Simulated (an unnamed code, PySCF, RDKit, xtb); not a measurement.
# Solving C3H8AlGa, step by step, part 3 of 3

Task: start from the formula C3H8AlGa, draw up candidate structures, narrow them down in stages, and characterise the one that lies lowest at 298.15 K.

xtb, the unnamed code and PySCF; isolated molecules. Earlier steps stand in the parts before.

## (14) Frequencies after a tight-binding relaxation (GFN2-xTB)

File start.xyz:

```xyz
13
c527b
C      1.342537    -1.982388     1.533721
C      0.548443    -0.916135     1.290571
C     -1.718549    -0.421332    -1.354751
Al     0.039992    -0.243353    -0.519703
Ga     2.512668     0.465576    -0.131682
H      1.827452    -2.539614     0.719044
H      1.547188    -2.360187     2.545919
H      0.134673    -0.433980     2.193276
H     -2.503243     0.041594    -0.732152
H     -1.759930     0.057234    -2.346811
H     -1.992993    -1.481951    -1.484979
H      0.780661     1.293930    -0.395130
H      1.485567    -0.707518    -1.302060
```

Started as:

```sh
$ xtb start.xyz --gfn 2 --ohess tight
```

What it wrote (excerpt; [...] marks lines left out):

```text
[...]
         ::                     SUMMARY                     ::
         :::::::::::::::::::::::::::::::::::::::::::::::::::::
         :: total energy             -12.725214784175 Eh    ::
         :: gradient norm              0.000609926080 Eh/a0 ::
         :: HOMO-LUMO gap              3.112270305879 eV    ::
         ::.................................................::
         :: SCC energy               -12.890764859481 Eh    ::
         :: -> isotropic ES            0.040962217753 Eh    ::
         :: -> anisotropic ES          0.009310777172 Eh    ::
         :: -> anisotropic XC          0.004900374076 Eh    ::
         :: -> dispersion             -0.009877779254 Eh    ::
         :: repulsion energy           0.165550075306 Eh    ::
         :: add. restraining           0.000000000000 Eh    ::
         :: total charge              -0.000000000000 e     ::
         :::::::::::::::::::::::::::::::::::::::::::::::::::::
[...]
          | TOTAL ENERGY              -12.725214784177 Eh   |
          | TOTAL ENTHALPY            -12.629665619845 Eh   |
          | TOTAL FREE ENERGY         -12.675857414366 Eh   |
          | GRADIENT NORM               0.000609927693 Eh/α |
[...]
```

## (15) Electronic excitations (TD-CAM-B3LYP/def2-SVPD)

An in-house driver calls PySCF's response routines at TD-CAM-B3LYP/def2-SVPD; it has no typed input.

What it wrote:

```text
coarse grid: 49088 points
cycle   1  E = -2285.9787406000  dE = -3.984e-01  |g| = 5.178e-01  |ddm| = 4.361e+00
cycle   2  E = -2285.9823143155  dE = -3.574e-03  |g| = 5.468e-01  |ddm| = 1.368e+00
cycle   3  E = -2286.0348219557  dE = -5.251e-02  |g| = 3.602e-02  |ddm| = 6.946e-01
cycle   4  E = -2286.0350261857  dE = -2.042e-04  |g| = 2.668e-02  |ddm| = 9.687e-02
cycle   5  E = -2286.0352120931  dE = -1.859e-04  |g| = 4.500e-03  |ddm| = 4.245e-02
cycle   6  E = -2286.0352182687  dE = -6.176e-06  |g| = 1.721e-03  |ddm| = 9.205e-03
final grid: 101784 points
cycle   7  E = -2286.0352115323  dE = -1.460e-07  |g| = 1.957e-03  |ddm| = 6.961e-03
cycle   8  E = -2286.0352111200  dE =  4.123e-07  |g| = 2.418e-03  |ddm| = 5.093e-03
cycle   9  E = -2286.0352123766  dE = -1.257e-06  |g| = 1.551e-04  |ddm| = 2.856e-03
cycle  10  E = -2286.0352123836  dE = -7.007e-09  |g| = 3.914e-05  |ddm| = 2.397e-04
cycle  11  E = -2286.0352123850  dE = -1.457e-09  |g| = 1.528e-05  |ddm| = 2.058e-04
cycle  12  E = -2286.0352123851  dE = -6.867e-11  |g| = 2.884e-06  |ddm| = 3.175e-05
converged SCF energy = -2286.0352123851

Static polarisability (au): isotropic 105.400, principal 84.132 105.455 126.614

Singlet excitations
state   eV       nm        f      main configurations
  1   4.6414    267.1   0.08188   H->L 0.96
  2   5.3547    231.5   0.06104   H->L+2 0.93
  3   5.4596    227.1   0.08771   H->L+1 0.55, H-2->L 0.20
  4   5.5444    223.6   0.16373   H-2->L 0.41, H->L+1 0.34
  5   6.0485    205.0   0.07328   H-3->L 0.61, H-1->L 0.24
  6   6.2392    198.7   0.14643   H->L+3 0.57, H-1->L 0.10, H-3->L 0.10
  7   6.2799    197.4   0.10290   H-1->L 0.39, H->L+3 0.27, H-3->L 0.21
  8   6.6524    186.4   0.04114   H-2->L+1 0.43, H-2->L+2 0.41

Triplet excitations (Tamm-Dancoff, eV): 3.4858 4.0577 4.1406
```

The roots found:

```
excited state  energy (eV)  strength
            1        4.641    0.0819
            2        5.355    0.0610
            3        5.460    0.0877
            4        5.544    0.1637
            5        6.048    0.0733
            6        6.239    0.1464
            7        6.280    0.1029
            8        6.652    0.0411
```

## (16) NMR shieldings (GIAO PBE0/pcSseg-1)

An in-house driver calls PySCF's response routines at GIAO PBE0/pcSseg-1; it has no typed input.

What it wrote:

```text
coarse grid: 49088 points
cycle   1  E = -2285.5437039256  dE = -4.737e-01  |g| = 9.678e-01  |ddm| = 3.423e+00
cycle   2  E = -2285.4641058189  dE =  7.960e-02  |g| = 1.129e+00  |ddm| = 1.872e+00
cycle   3  E = -2285.6474062219  dE = -1.833e-01  |g| = 1.000e-01  |ddm| = 1.206e+00
cycle   4  E = -2285.6489521107  dE = -1.546e-03  |g| = 6.338e-02  |ddm| = 1.873e-01
cycle   5  E = -2285.6499764632  dE = -1.024e-03  |g| = 1.020e-02  |ddm| = 5.756e-02
cycle   6  E = -2285.6500064043  dE = -2.994e-05  |g| = 1.664e-03  |ddm| = 1.414e-02
cycle   7  E = -2285.6500069917  dE = -5.874e-07  |g| = 6.979e-04  |ddm| = 2.916e-03
final grid: 101784 points
cycle   8  E = -2285.6500277214  dE =  1.368e-08  |g| = 8.393e-04  |ddm| = 1.920e-03
cycle   9  E = -2285.6500276345  dE =  8.692e-08  |g| = 1.039e-03  |ddm| = 1.697e-03
cycle  10  E = -2285.6500278841  dE = -2.496e-07  |g| = 3.610e-05  |ddm| = 9.360e-04
cycle  11  E = -2285.6500278845  dE = -3.984e-10  |g| = 1.362e-05  |ddm| = 5.686e-05
converged SCF energy = -2285.6500278845

GIAO shielding tensors (ppm)
atom      isotropic    diamagn.    paramagn.     s11        s22        s33       span
  0 C       20.658     253.667    -233.008   -121.957     31.931    152.000    273.957
  1 C       45.216     256.874    -211.658    -63.984     13.667    185.964    249.948
  2 C      197.751     251.854     -54.103    192.978    195.142    205.133     12.155
  3 Al     389.769     797.940    -408.171    279.973    378.529    510.806    230.833
  4 Ga    2038.394    2637.653    -599.260   1891.956   1979.741   2243.484    351.528
  5 H       24.560      30.504      -5.944     19.601     24.624     29.455      9.854
  6 H       23.969      28.015      -4.046     19.774     24.039     28.095      8.321
  7 H       25.460      31.008      -5.548     23.788     25.869     26.724      2.936
  8 H       31.548      29.752       1.797     27.021     28.396     39.228     12.208
  9 H       31.260      28.798       2.462     26.797     28.467     38.518     11.721
 10 H       31.558      28.925       2.632     26.919     28.634     39.119     12.200
 11 H       26.854      28.923      -2.068     22.273     27.149     31.141      8.868
 12 H       27.161      29.540      -2.378     21.799     27.854     31.832     10.033
```

Isotropic shieldings (absolute, not shifts):

```
atoms  shielding (ppm)
   C1             20.7
   C2             45.2
   C3            197.8
  Al4            389.8
  Ga5           2038.4
   H6            24.56
   H7            23.97
   H8            25.46
   H9            31.55
  H10            31.26
  H11            31.56
  H12            26.85
  H13            27.16
```

## (17) The cation at the same geometry (PBE0/def2-SVPD)

File input.yaml:

```yaml
crystal:
  periodic: [false, false, false]
  atoms:
    - {symbol: C, position_ang: [1.342537, -1.982388, 1.533721]}
    - {symbol: C, position_ang: [0.548443, -0.916135, 1.290571]}
    - {symbol: C, position_ang: [-1.718549, -0.421332, -1.354751]}
    - {symbol: Al, position_ang: [0.039992, -0.243353, -0.519703]}
    - {symbol: Ga, position_ang: [2.512668, 0.465576, -0.131682]}
    - {symbol: H, position_ang: [1.827452, -2.539614, 0.719044]}
    - {symbol: H, position_ang: [1.547188, -2.360187, 2.545919]}
    - {symbol: H, position_ang: [0.134673, -0.433980, 2.193276]}
    - {symbol: H, position_ang: [-2.503243, 0.041594, -0.732152]}
    - {symbol: H, position_ang: [-1.759930, 0.057234, -2.346811]}
    - {symbol: H, position_ang: [-1.992993, -1.481951, -1.484979]}
    - {symbol: H, position_ang: [0.780661, 1.293930, -0.395130]}
    - {symbol: H, position_ang: [1.485567, -0.707518, -1.302060]}
basis:
  gaussian:
    orbitals: def2-SVPD
hamiltonian:
  xc: {name: PBE0}
total_charge: 1
magnetization:
  spin_polarized: true
  initial_magnetization: 1
```

Started as:

```sh
$ dft run input.yaml --threads 2 --pin off --max-ram 4350MiB --events-out events.jsonl --progress --plain --runs-dir runs
```

What it wrote (excerpt; [...] marks lines left out):

```text
Warning: RAYON_NUM_THREADS=2 ignored (pool sized by the plan → 2); use --threads N
[... 2 set-up lines as earlier in the session ...]
[...]
1714 factors; their error is unknown
[...]
mean field -62182.49265049 eV, -2285.1644560980 hartree, gradient 3.7e-5 eV, S^2 0.756064; 2 other end points of the search recorded, 0 dependent functions left out
reference -62182.49269992 eV, -2285.1644579147 hartree; 35, 34 occupied and 151, 152 virtual orbitals, 1714 factors
Total energy: -62182.49269992 eV, -2285.1644579147 hartree
```

It took 18 s on 2 threads of Arm Neoverse V1, shared host; peak memory 0.81 GiB.

Difference from the parent: 8.50 eV.

## (18) The anion at the same geometry (PBE0/def2-SVPD)

input.yaml, as its differences from that of step 17:

```diff
@@ -20,4 +20,4 @@
 hamiltonian:
-  xc: {name: PBE0}
-total_charge: 1
+  xc: pbe0
+total_charge: -1
 magnetization:
@@ -25 +25,3 @@
   initial_magnetization: 1
+scf:
+  lower_state_search: "off"
```

Started as:

```sh
$ dft run input.yaml --threads 2 --pin off --max-ram 4350MiB --events-out events.jsonl --progress --plain --runs-dir runs
```

What it wrote (excerpt; [...] marks lines left out):

```text
Warning: RAYON_NUM_THREADS=2 ignored (pool sized by the plan → 2); use --threads N
[... 2 set-up lines as earlier in the session ...]
[...]
1714 factors; their error is unknown
[...]
mean field -62190.90745429 eV, -2285.4736944339 hartree, gradient 1.4e-6 eV, S^2 0.764963; 0 other end points of the search recorded, 0 dependent functions left out
reference -62190.90751101 eV, -2285.4736965184 hartree; 36, 35 occupied and 150, 151 virtual orbitals, 1714 factors
Total energy: -62190.90751101 eV, -2285.4736965184 hartree
Checks for a lower state left out: stability, starts, cluster_reference, orbital_swaps, neighbouring_geometries, increment
```

Run time: 10 s. Hardware: 2 threads of Arm Neoverse V1, shared host; peak memory 0.71 GiB.

Parent less the species with the added electron: -0.09 eV. The extra electron isn't bound at this geometry, so the number measures the basis, not the molecule.

## (19) The triplet at the same geometry (PBE0/def2-SVPD)

input.yaml, as its differences from that of step 18:

```diff
@@ -19,9 +19,6 @@
     orbitals: def2-SVPD
+magnetization:
+  spin_polarized: true
+  initial_magnetization: 2
 hamiltonian:
   xc: pbe0
-total_charge: -1
-magnetization:
-  spin_polarized: true
-  initial_magnetization: 1
-scf:
-  lower_state_search: "off"
```

Started as:

```sh
$ dft run input.yaml --threads 2 --pin off --max-ram 4350MiB --events-out events.jsonl --progress --plain --runs-dir runs
```

What it wrote (excerpt; [...] marks lines left out):

```text
Warning: RAYON_NUM_THREADS=2 ignored (pool sized by the plan → 2); use --threads N
[... 2 set-up lines as earlier in the session ...]
[...]
1714 factors; their error is unknown
[...]
mean field -62187.61212514 eV, -2285.3525933216 hartree, gradient 1.2e-5 eV, S^2 2.013971; 4 other end points of the search recorded, 0 dependent functions left out
reference -62187.61217490 eV, -2285.3525951500 hartree; 36, 34 occupied and 150, 152 virtual orbitals, 1714 factors
Total energy: -62187.61217490 eV, -2285.3525951500 hartree
```

Run time: 21 s. Hardware: 2 threads of Arm Neoverse V1, shared host; peak memory 0.82 GiB.

It lies 3.38 eV above the singlet.

## (20) Outcome

This closing draws on all 3 parts.

```
                                                     quantity                                                                      value
                                       lowest structure found                            [CH2][CH][Al]1([CH3])[H][Ga][H]1 ‡, singlet, C1
                                                next finalist       [CH2][CH][CH2][AlH]1[H][Ga][H]1 ‡, singlet, 6.3 kcal/mol higher in G
                    share at equilibrium, among the finalists                                                                    100.0 %
                                                       funnel  140 starts, 83 minima at GFN2-xTB, 19 screening runs, 6 relaxed, 4 ranked
harmonic wavenumbers, lowest and highest (r2SCAN-D4/def2-SVP)                                                           36 and 3173 cm⁻¹
                          rotational constants, same geometry                                              0.1049, 0.04937, 0.03544 cm⁻¹
                               dipole moment (PBE0/def2-SVPD)                                                                     0.49 D
                                 HOMO energy (PBE0/def2-SVPD)                                                                   -6.67 eV
                                 LUMO energy (PBE0/def2-SVPD)                                                                   -1.36 eV
                               HOMO–LUMO gap (PBE0/def2-SVPD)                                                                    5.31 eV
                   lowest excitation (TD-CAM-B3LYP/def2-SVPD)                                                        4.64 eV (f = 0.082)
                 strongest of the states computed, same level                                                        5.54 eV (f = 0.164)
          lowest triplet excitation, same level, Tamm-Dancoff                                                                    3.49 eV
                                   vertical ionisation energy                                                                    8.50 eV
                                   vertical electron affinity                         -0.09 eV (unbound: the value depends on the basis)
                                vertical triplet less singlet                                                                   +3.38 eV
```

In words: The search ends on `[CH2][CH][Al]1([CH3])[H][Ga][H]1` ‡. The margin of 6.3 kcal/mol over the next finalist is beyond the usual error of the last level; it says nothing of structures that weren't ranked. r2SCAN-D4/def2-SVP, relaxed, HF/def2-SVP and MP2/def2-SVP already put its bonding pattern lowest among the structures in one piece. 21 minima inside the window were never screened. The search is not exhaustive (a finite list of starts, one conformer a finalist), so a lower isomer can't be ruled out. Patterns outside the rules of the enumeration were met only by chance.

‡ marks the bonded skeleton alone, with all bonds drawn single: no Lewis structure was assigned that passes a check against the bond lengths.
